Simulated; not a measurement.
# CH₆AlBr: a reaction over two bond lengths

A grid of calculations on the system CH₅Al + BrH, to see where the energy is lowest and how it rises around there.

Method: RKS r2SCAN-D4/def2-SVP; program: unnamed code.

**1. Reference run: CH₆AlBr, relaxed**

File input.yaml:

```yaml
crystal:
  periodic: [false, false, false]
  atoms:
    - { symbol: Al, position_ang: [-1.244086, 0.180056, 0.004385] }
    - { symbol: C, position_ang: [1.040022, 0.262825, -0.168562] }
    - { symbol: H, position_ang: [-1.706911, 0.174475, -1.510249] }
    - { symbol: H, position_ang: [-1.645496, 1.121196, 1.213694] }
    - { symbol: H, position_ang: [0.349348, -0.849273, 0.300679] }
    - { symbol: Br, position_ang: [-0.714153, -2.423335, 0.920578] }
    - { symbol: H, position_ang: [1.848518, 0.22758, 0.58654] }
    - { symbol: H, position_ang: [0.668711, 1.316124, -0.171841] }
    - { symbol: H, position_ang: [1.404146, -0.009649, -1.175224] }
basis:
  gaussian: { orbitals: def2-SVP }
hamiltonian:
  xc: r2scan
  dispersion: d4
output:
  forces: true
relax:
  f_tol: 0.02
  max_steps: 120
  constraints:
    - { distance: [0, 5] }
    - { distance: [1, 4] }
    - { distance: [0, 1] }
    - { distance: [4, 5] }
  escape_saddle: false
```

Run with:

```console
$ dft run input.yaml --threads 1 --pin off --max-ram 2560MiB --backend cpu --events-out ev --progress --plain --runs-dir out
```

Standard output:

```text
Warning: RAYON_NUM_THREADS=1 ignored (pool sized by the plan → 1); use --threads N
The last accepted step is kept in <dir> (removed where the run ends without a failure and the disk answers)
Engine: dft, aarch64-unknown-linux-gnu
Functional definition: r2SCAN
  parameter k0 = 0.174
  parameter k1 = 0.065
  parameter a1 = 4.9479
  exchange = r2scan_x(k0 = k0, k1 = k1, a1 = a1)
  correlation = r2scan_c
1044 factors; their error is unknown
mean field evaluation 1: about -77760.5615 eV, gradient 4.2e1 eV
mean field evaluation 2: about -77756.7546 eV, gradient 5.3e1 eV
mean field evaluation 4: about -77764.9491 eV, gradient 3.8e0 eV
mean field evaluation 8: about -77764.9863 eV, gradient 2.8e-2 eV
mean field evaluation 16: about -77764.9040 eV, gradient 1.9e-5 eV
mean field -77764.90398684 eV, -2857.8075105711 hartree, gradient 1.9e-5 eV, S^2 0.000000; 0 other end points of the search recorded, 0 dependent functions left out
the calculation of the forces begins
reference -77764.90399748 eV, -2857.8075109623 hartree; 30, 30 occupied and 64, 64 virtual orbitals, 1044 factors
relax step   1: F+E_penalty+E_count = -77764.94169180 eV  Δ(F+E_penalty+E_count) = +0.000e0 eV  max|allowed force component| = 2.603e-1 eV/Å  Δτ_max = 0.0000 Å  (26 SCF iters, accepted)
  distance Al 0 - Br 5 held at 2.810317 Å   reaction = +1.6989e0 eV/Å
  distance C 1 - H 4 held at 1.390676 Å   reaction = +1.7476e0 eV/Å
  distance Al 0 - C 1 held at 2.292141 Å   reaction = +1.6079e-1 eV/Å
  distance H 4 - Br 5 held at 1.998244 Å   reaction = -4.5299e-1 eV/Å
these checks for a lower state are left out or cut short: starts, cluster_reference, orbital_swaps, neighbouring_geometries, increment
1044 factors; their error is unknown
mean field -77764.90981628 eV, -2857.8077247991 hartree, gradient 8.7e-6 eV, S^2 0.000000; 0 other end points of the search recorded, 0 dependent functions left out
the calculation of the forces begins
reference -77764.90982692 eV, -2857.8077251902 hartree; 30, 30 occupied and 64, 64 virtual orbitals, 1044 factors
relax step   2: F+E_penalty+E_count = -77764.94752845 eV  Δ(F+E_penalty+E_count) = -5.837e-3 eV  max|allowed force component| = 6.805e-2 eV/Å  Δτ_max = 0.0132 Å  (31 SCF iters, accepted)
  distance Al 0 - Br 5 held at 2.810317 Å   reaction = +1.7290e0 eV/Å
  distance C 1 - H 4 held at 1.390676 Å   reaction = +1.8249e0 eV/Å
  distance Al 0 - C 1 held at 2.292141 Å   reaction = +2.3190e-1 eV/Å
  distance H 4 - Br 5 held at 1.998244 Å   reaction = -4.3867e-1 eV/Å
these checks for a lower state are left out or cut short: starts, cluster_reference, orbital_swaps, neighbouring_geometries, increment
1044 factors; their error is unknown
mean field -77764.91025489 eV, -2857.8077409177 hartree, gradient 8.8e-6 eV, S^2 0.000000; 0 other end points of the search recorded, 0 dependent functions left out
the calculation of the forces begins
reference -77764.91026552 eV, -2857.8077413086 hartree; 30, 30 occupied and 64, 64 virtual orbitals, 1044 factors
relax step   3: F+E_penalty+E_count = -77764.94797959 eV  Δ(F+E_penalty+E_count) = -4.511e-4 eV  max|allowed force component| = 1.070e-2 eV/Å  Δτ_max = 0.0088 Å  (31 SCF iters, accepted)
  distance Al 0 - Br 5 held at 2.810317 Å   reaction = +1.7282e0 eV/Å
  distance C 1 - H 4 held at 1.390676 Å   reaction = +1.8683e0 eV/Å
  distance Al 0 - C 1 held at 2.292141 Å   reaction = +2.6778e-1 eV/Å
  distance H 4 - Br 5 held at 1.998244 Å   reaction = -4.1706e-1 eV/Å
1044 factors; their error is unknown
mean field evaluation 32: about -77764.9916 eV, gradient 1.7e-1 eV
mean field -77764.91025489 eV, -2857.8077409177 hartree, gradient 1.2e-5 eV, S^2 0.000000; 1 other end points of the search recorded, 0 dependent functions left out
the calculation of the forces begins
reference -77764.91026552 eV, -2857.8077413086 hartree; 30, 30 occupied and 64, 64 virtual orbitals, 1044 factors
Total energy: -77764.94799023 eV, -2857.8091276660 hartree
Atom 0 at    -1.240859     0.183510     0.006570 Å, force     0.592887    -1.593905     0.539344 eV/Å
Atom 1 at     1.043143     0.263529    -0.169057 Å, force    -1.207839    -1.491164     0.657125 eV/Å
Atom 2 at    -1.702695     0.181453    -1.495537 Å, force    -0.003871     0.000488    -0.005175 eV/Å
Atom 3 at    -1.642329     1.110098     1.211144 Å, force    -0.000917     0.001653     0.004882 eV/Å
Atom 4 at     0.340726    -0.842606     0.296837 Å, force     1.159687     1.817653    -0.760458 eV/Å
Atom 5 at    -0.714015    -2.423188     0.915109 Å, force    -0.541562     1.272555    -0.429521 eV/Å
Atom 6 at     1.839919     0.238953     0.585960 Å, force     0.003101    -0.000554     0.004737 eV/Å
Atom 7 at     0.666520     1.305926    -0.187599 Å, force    -0.002105    -0.003958    -0.006744 eV/Å
Atom 8 at     1.409689    -0.017675    -1.163425 Å, force     0.000618    -0.002768    -0.004190 eV/Å
Dipole moment:     0.347973     0.721208    -0.265817 e Å
```

Wall time 27 s (1 thread of Arm Neoverse V1, shared host); peak memory 0.15 GiB.

Along the way:

```tsv
step	energy from step 1 (eV)	largest force component (eV/Å)
1	0.0000	0.2603
2	-0.0058	0.0681
3	-0.0063	0.0107
```

Distances of close pairs at the start and the end, largest changes first:

```tsv
bond	before (Å)	after (Å)	change (Å)
Al1–H5	1.920	1.908	-0.012
Al1–H3	1.584	1.572	-0.012
Al1–H4	1.584	1.572	-0.012
C2–H7	1.107	1.098	-0.009
C2–H8	1.117	1.109	-0.008
C2–H9	1.105	1.096	-0.008
Al1–C2	2.292	2.292	+0.000
Al1–Br6	2.810	2.810	+0.000
```

**2. The grid**

First coordinate, distance Al1–Br6 (bond that forms): 7 values from 2.169 to 3.969 Å. Second coordinate, distance Al1–C2 (bond that breaks): 7 values from 1.773 to 3.573 Å.

Relaxed at each point: all other coordinates. Energies count from a guessed transition structure relaxed with its forming and breaking bonds held. Points are written as (first, second).

Below, 3 of the grid's runs; all are launched alike.

**3. The run at (2.361 Å, 2.857 Å)**

File input.yaml:

```yaml
crystal:
  periodic: [false, false, false]
  atoms:
    - { symbol: Al, position_ang: [-1.534952, -0.163385, 0.128933] }
    - { symbol: C, position_ang: [1.255103, 0.352751, -0.205208] }
    - { symbol: H, position_ang: [-1.52413, 0.017037, -1.438387] }
    - { symbol: H, position_ang: [-1.595193, 0.999121, 1.196241] }
    - { symbol: H, position_ang: [0.738047, -0.660807, 0.20205] }
    - { symbol: Br, position_ang: [-1.3681, -2.365546, 0.96378] }
    - { symbol: H, position_ang: [2.1326, 0.474166, 0.445073] }
    - { symbol: H, position_ang: [0.525262, 1.153796, -0.009602] }
    - { symbol: H, position_ang: [1.371463, 0.192865, -1.282879] }
basis:
  gaussian: { orbitals: def2-SVP }
hamiltonian:
  xc: r2scan
  dispersion: d4
output:
  forces: true
relax:
  f_tol: 0.02
  max_steps: 50
  escape_saddle: false
  constraints: [{ distance: [0, 5] }, { distance: [0, 1] }]
scf:
  lower_state_search: "off"
```

Run with:

```console
$ dft run input.yaml --threads 1 --pin off --max-ram 2560MiB --backend cpu --events-out ev --progress --plain --runs-dir out
```

Standard output:

```text
Warning: RAYON_NUM_THREADS=1 ignored (pool sized by the plan → 1); use --threads N
The last accepted step is kept in <dir> (removed where the run ends without a failure and the disk answers)
Engine: dft, aarch64-unknown-linux-gnu
Functional definition: r2SCAN
  parameter k0 = 0.174
  parameter k1 = 0.065
  parameter a1 = 4.9479
  exchange = r2scan_x(k0 = k0, k1 = k1, a1 = a1)
  correlation = r2scan_c
these checks for a lower state are left out or cut short: stability, starts, cluster_reference, orbital_swaps, neighbouring_geometries, increment
1044 factors; their error is unknown
mean field evaluation 1: about -77761.8021 eV, gradient 4.2e1 eV
mean field evaluation 2: about -77759.0345 eV, gradient 5.0e1 eV
mean field evaluation 4: about -77766.2298 eV, gradient 1.0e0 eV
mean field evaluation 8: about -77766.1529 eV, gradient 4.3e-2 eV
mean field evaluation 16: about -77766.1529 eV, gradient 5.3e-6 eV
mean field -77766.15286980 eV, -2857.8534061736 hartree, gradient 5.3e-6 eV, S^2 0.000000; 0 other end points of the search recorded, 0 dependent functions left out
the calculation of the forces begins
reference -77766.15288027 eV, -2857.8534065583 hartree; 30, 30 occupied and 64, 64 virtual orbitals, 1044 factors
relax step   1: F+E_penalty+E_count = -77766.18959421 eV  Δ(F+E_penalty+E_count) = +0.000e0 eV  max|allowed force component| = 2.100e0 eV/Å  Δτ_max = 0.0000 Å  (14 SCF iters, accepted)
  distance Al 0 - Br 5 held at 2.361000 Å   reaction = +9.8474e-1 eV/Å
  distance Al 0 - C 1 held at 2.857001 Å   reaction = +1.5392e0 eV/Å
these checks for a lower state are left out or cut short: stability, starts, cluster_reference, orbital_swaps, neighbouring_geometries, increment
1044 factors; their error is unknown
mean field -77766.36919526 eV, -2857.8613559875 hartree, gradient 1.4e-6 eV, S^2 0.000000; 0 other end points of the search recorded, 0 dependent functions left out
the calculation of the forces begins
reference -77766.36920594 eV, -2857.8613563802 hartree; 30, 30 occupied and 64, 64 virtual orbitals, 1044 factors
relax step   2: F+E_penalty+E_count = -77766.40492517 eV  Δ(F+E_penalty+E_count) = -2.153e-1 eV  max|allowed force component| = 6.602e-1 eV/Å  Δτ_max = 0.1941 Å  (17 SCF iters, accepted)
  distance Al 0 - Br 5 held at 2.361000 Å   reaction = +8.5518e-1 eV/Å
  distance Al 0 - C 1 held at 2.857001 Å   reaction = +4.6526e-1 eV/Å
these checks for a lower state are left out or cut short: stability, starts, cluster_reference, orbital_swaps, neighbouring_geometries, increment
1044 factors; their error is unknown
mean field -77766.40263193 eV, -2857.8625847625 hartree, gradient 2.6e-6 eV, S^2 0.000000; 0 other end points of the search recorded, 0 dependent functions left out
the calculation of the forces begins
reference -77766.40264259 eV, -2857.8625851541 hartree; 30, 30 occupied and 64, 64 virtual orbitals, 1044 factors
relax step   3: F+E_penalty+E_count = -77766.43853386 eV  Δ(F+E_penalty+E_count) = -3.361e-2 eV  max|allowed force component| = 7.903e-2 eV/Å  Δτ_max = 0.0433 Å  (17 SCF iters, accepted)
  distance Al 0 - Br 5 held at 2.361000 Å   reaction = +8.7039e-1 eV/Å
  distance Al 0 - C 1 held at 2.857001 Å   reaction = +8.2550e-2 eV/Å
these checks for a lower state are left out or cut short: stability, starts, cluster_reference, orbital_swaps, neighbouring_geometries, increment
1044 factors; their error is unknown
mean field evaluation 32: about -77766.4834 eV, gradient 5.9e-3 eV
mean field -77766.40481964 eV, -2857.8626651594 hartree, gradient 2.6e-6 eV, S^2 0.000000; 0 other end points of the search recorded, 0 dependent functions left out
the calculation of the forces begins
reference -77766.40483028 eV, -2857.8626655504 hartree; 30, 30 occupied and 64, 64 virtual orbitals, 1044 factors
relax step   4: F+E_penalty+E_count = -77766.44080690 eV  Δ(F+E_penalty+E_count) = -2.273e-3 eV  max|allowed force component| = 3.515e-2 eV/Å  Δτ_max = 0.0377 Å  (18 SCF iters, accepted)
  distance Al 0 - Br 5 held at 2.361000 Å   reaction = +9.0228e-1 eV/Å
  distance Al 0 - C 1 held at 2.857001 Å   reaction = +6.7655e-2 eV/Å
these checks for a lower state are left out or cut short: stability, starts, cluster_reference, orbital_swaps, neighbouring_geometries, increment
1044 factors; their error is unknown
mean field -77766.40493326 eV, -2857.8626693349 hartree, gradient 2.6e-6 eV, S^2 0.000000; 0 other end points of the search recorded, 0 dependent functions left out
the calculation of the forces begins
reference -77766.40494390 eV, -2857.8626697259 hartree; 30, 30 occupied and 64, 64 virtual orbitals, 1044 factors
relax step   5: F+E_penalty+E_count = -77766.44093449 eV  Δ(F+E_penalty+E_count) = -1.276e-4 eV  max|allowed force component| = 1.607e-2 eV/Å  Δτ_max = 0.0091 Å  (19 SCF iters, accepted)
  distance Al 0 - Br 5 held at 2.361000 Å   reaction = +9.0616e-1 eV/Å
  distance Al 0 - C 1 held at 2.857001 Å   reaction = +6.6234e-2 eV/Å
Total energy: -77766.44094513 eV, -2857.8639927466 hartree
Atom 0 at    -1.526903    -0.184128     0.150993 Å, force     0.086999    -0.837726     0.306695 eV/Å
Atom 1 at     1.261861     0.331307    -0.194809 Å, force    -0.056345    -0.028017     0.009935 eV/Å
Atom 2 at    -1.653964    -0.011745    -1.411425 Å, force    -0.004897     0.000477    -0.002449 eV/Å
Atom 3 at    -1.691225     0.958040     1.226786 Å, force     0.001221     0.001247     0.001172 eV/Å
Atom 4 at     0.798052    -0.607532     0.162416 Å, force     0.000601     0.004110    -0.003198 eV/Å
Atom 5 at    -1.481861    -2.396691     0.973707 Å, force    -0.016680     0.848927    -0.315945 eV/Å
Atom 6 at     2.161483     0.488131     0.414758 Å, force    -0.004514     0.004782     0.003014 eV/Å
Atom 7 at     0.608544     1.207938    -0.069218 Å, force    -0.001182     0.004962    -0.001599 eV/Å
Atom 8 at     1.524112     0.214678    -1.253208 Å, force    -0.005202     0.001237     0.002375 eV/Å
Dipole moment:     0.313490     0.402406    -0.160628 e Å
Checks for a lower state left out: stability, starts, cluster_reference, orbital_swaps, neighbouring_geometries, increment
```

Run time: 17 s. Hardware: 1 thread of Arm Neoverse V1, shared host; peak memory 0.12 GiB.

Energy on the map's scale: −1.49 eV.

**4. Point (3.602 Å, 2.857 Å)**

File input.yaml:

```yaml
crystal:
  periodic: [false, false, false]
  atoms:
    - { symbol: Al, position_ang: [-1.597226, 0.301496, 0.031725] }
    - { symbol: C, position_ang: [1.250469, 0.285207, -0.198104] }
    - { symbol: H, position_ang: [-1.882424, 0.232571, -1.50935] }
    - { symbol: H, position_ang: [-1.698747, 1.165543, 1.337159] }
    - { symbol: H, position_ang: [0.639954, -0.583067, 0.12974] }
    - { symbol: Br, position_ang: [-1.109792, -3.099343, 1.113902] }
    - { symbol: H, position_ang: [1.981524, 0.477399, 0.596997] }
    - { symbol: H, position_ang: [0.673166, 1.212586, -0.364107] }
    - { symbol: H, position_ang: [1.743171, 0.007604, -1.137962] }
basis:
  gaussian: { orbitals: def2-SVP }
hamiltonian:
  xc: r2scan
  dispersion: d4
output:
  forces: true
relax:
  f_tol: 0.02
  max_steps: 50
  escape_saddle: false
  constraints: [{ distance: [0, 5] }, { distance: [0, 1] }]
scf:
  lower_state_search: "off"
```

Run with:

```console
$ dft run input.yaml --threads 1 --pin off --max-ram 2560MiB --backend cpu --events-out ev --progress --plain --runs-dir out
```

Standard output:

```text
Warning: RAYON_NUM_THREADS=1 ignored (pool sized by the plan → 1); use --threads N
The last accepted step is kept in <dir> (removed where the run ends without a failure and the disk answers)
Engine: dft, aarch64-unknown-linux-gnu
Functional definition: r2SCAN
  parameter k0 = 0.174
  parameter k1 = 0.065
  parameter a1 = 4.9479
  exchange = r2scan_x(k0 = k0, k1 = k1, a1 = a1)
  correlation = r2scan_c
these checks for a lower state are left out or cut short: stability, starts, cluster_reference, orbital_swaps, neighbouring_geometries, increment
1044 factors; their error is unknown
mean field evaluation 1: about -77757.7303 eV, gradient 4.5e1 eV
mean field evaluation 2: about -77684.2506 eV, gradient 1.0e2 eV
mean field evaluation 4: about -77763.3978 eV, gradient 6.6e0 eV
mean field evaluation 8: about -77763.7834 eV, gradient 1.0e-1 eV
mean field evaluation 16: about -77763.7024 eV, gradient 5.4e-4 eV
mean field -77763.70237586 eV, -2857.7633521822 hartree, gradient 3.7e-6 eV, S^2 0.000000; 0 other end points of the search recorded, 0 dependent functions left out
the calculation of the forces begins
reference -77763.70238710 eV, -2857.7633525952 hartree; 30, 30 occupied and 64, 64 virtual orbitals, 1044 factors
relax step   1: F+E_penalty+E_count = -77763.73810403 eV  Δ(F+E_penalty+E_count) = +0.000e0 eV  max|allowed force component| = 1.463e-1 eV/Å  Δτ_max = 0.0000 Å  (17 SCF iters, accepted)
  distance Al 0 - Br 5 held at 3.602000 Å   reaction = +1.9420e0 eV/Å
  distance Al 0 - C 1 held at 2.857001 Å   reaction = +3.5532e-1 eV/Å
these checks for a lower state are left out or cut short: stability, starts, cluster_reference, orbital_swaps, neighbouring_geometries, increment
1044 factors; their error is unknown
mean field -77763.71872276 eV, -2857.7639529198 hartree, gradient 2.4e-6 eV, S^2 0.000000; 0 other end points of the search recorded, 0 dependent functions left out
the calculation of the forces begins
reference -77763.71873402 eV, -2857.7639533337 hartree; 30, 30 occupied and 64, 64 virtual orbitals, 1044 factors
relax step   2: F+E_penalty+E_count = -77763.75442560 eV  Δ(F+E_penalty+E_count) = -1.632e-2 eV  max|allowed force component| = 3.403e-2 eV/Å  Δτ_max = 0.0617 Å  (19 SCF iters, accepted)
  distance Al 0 - Br 5 held at 3.602000 Å   reaction = +1.8441e0 eV/Å
  distance Al 0 - C 1 held at 2.857001 Å   reaction = +4.0458e-1 eV/Å
these checks for a lower state are left out or cut short: stability, starts, cluster_reference, orbital_swaps, neighbouring_geometries, increment
1044 factors; their error is unknown
mean field evaluation 32: about -77763.7197 eV, gradient 5.6e-4 eV
mean field -77763.71969928 eV, -2857.7639888061 hartree, gradient 2.3e-6 eV, S^2 0.000000; 0 other end points of the search recorded, 0 dependent functions left out
the calculation of the forces begins
reference -77763.71971055 eV, -2857.7639892203 hartree; 30, 30 occupied and 64, 64 virtual orbitals, 1044 factors
relax step   3: F+E_penalty+E_count = -77763.75542537 eV  Δ(F+E_penalty+E_count) = -9.998e-4 eV  max|allowed force component| = 3.806e-2 eV/Å  Δτ_max = 0.0230 Å  (21 SCF iters, accepted)
  distance Al 0 - Br 5 held at 3.602000 Å   reaction = +1.8317e0 eV/Å
  distance Al 0 - C 1 held at 2.857001 Å   reaction = +4.1365e-1 eV/Å
these checks for a lower state are left out or cut short: stability, starts, cluster_reference, orbital_swaps, neighbouring_geometries, increment
1044 factors; their error is unknown
mean field -77763.72056251 eV, -2857.7640205295 hartree, gradient 2.2e-6 eV, S^2 0.000000; 0 other end points of the search recorded, 0 dependent functions left out
the calculation of the forces begins
reference -77763.72057379 eV, -2857.7640209438 hartree; 30, 30 occupied and 64, 64 virtual orbitals, 1044 factors
relax step   4: F+E_penalty+E_count = -77763.75644344 eV  Δ(F+E_penalty+E_count) = -1.018e-3 eV  max|allowed force component| = 2.203e-2 eV/Å  Δτ_max = 0.0553 Å  (20 SCF iters, accepted)
  distance Al 0 - Br 5 held at 3.602000 Å   reaction = +1.8247e0 eV/Å
  distance Al 0 - C 1 held at 2.857001 Å   reaction = +4.3485e-1 eV/Å
these checks for a lower state are left out or cut short: stability, starts, cluster_reference, orbital_swaps, neighbouring_geometries, increment
1044 factors; their error is unknown
mean field -77763.72072193 eV, -2857.7640263879 hartree, gradient 2.3e-6 eV, S^2 0.000000; 0 other end points of the search recorded, 0 dependent functions left out
the calculation of the forces begins
reference -77763.72073321 eV, -2857.7640268024 hartree; 30, 30 occupied and 64, 64 virtual orbitals, 1044 factors
relax step   5: F+E_penalty+E_count = -77763.75669973 eV  Δ(F+E_penalty+E_count) = -2.563e-4 eV  max|allowed force component| = 1.148e-2 eV/Å  Δτ_max = 0.0336 Å  (20 SCF iters, accepted)
  distance Al 0 - Br 5 held at 3.602000 Å   reaction = +1.8255e0 eV/Å
  distance Al 0 - C 1 held at 2.857001 Å   reaction = +4.3965e-1 eV/Å
Total energy: -77763.75671100 eV, -2857.7653489620 hartree
Atom 0 at    -1.611454     0.285301     0.041982 Å, force     0.762601    -1.718293     0.497085 eV/Å
Atom 1 at     1.236111     0.257536    -0.188356 Å, force    -0.441667     0.015751     0.031786 eV/Å
Atom 2 at    -1.918613     0.325889    -1.494881 Å, force     0.000471    -0.001710    -0.000092 eV/Å
Atom 3 at    -1.709723     1.227051     1.291680 Å, force     0.001937    -0.002142     0.000051 eV/Å
Atom 4 at     0.591310    -0.592099     0.136555 Å, force     0.002719    -0.001443    -0.000861 eV/Å
Atom 5 at    -0.965134    -3.099742     1.089912 Å, force    -0.328427     1.716887    -0.531919 eV/Å
Atom 6 at     1.943075     0.452275     0.627379 Å, force    -0.001158    -0.001264     0.000089 eV/Å
Atom 7 at     0.687482     1.196371    -0.396319 Å, force     0.004244    -0.005614     0.000309 eV/Å
Atom 8 at     1.747040    -0.052587    -1.107952 Å, force    -0.000721    -0.002172     0.003553 eV/Å
Dipole moment:     0.091205     1.522736    -0.502163 e Å
Checks for a lower state left out: stability, starts, cluster_reference, orbital_swaps, neighbouring_geometries, increment
```

It took 17 s on 1 thread of Arm Neoverse V1, shared host; peak memory 0.12 GiB.

The steps of the relaxation:

```tsv
step	energy from step 1 (eV)	largest force component (eV/Å)
1	0.0000	0.1463
2	-0.0163	0.0340
3	-0.0173	0.0381
4	-0.0183	0.0220
5	-0.0186	0.0115
```

Close pairs (by a distance rule), those that changed most:

```tsv
bond	before (Å)	after (Å)	change (Å)
C2–H5	1.111	1.115	+0.004
C2–H8	1.105	1.107	+0.002
Al1–H3	1.569	1.568	-0.001
Al1–H4	1.569	1.568	-0.001
C2–H7	1.097	1.097	-0.000
C2–H9	1.097	1.097	-0.000
```

That is 1.19 eV from the zero.

[end of part 1 of 2]
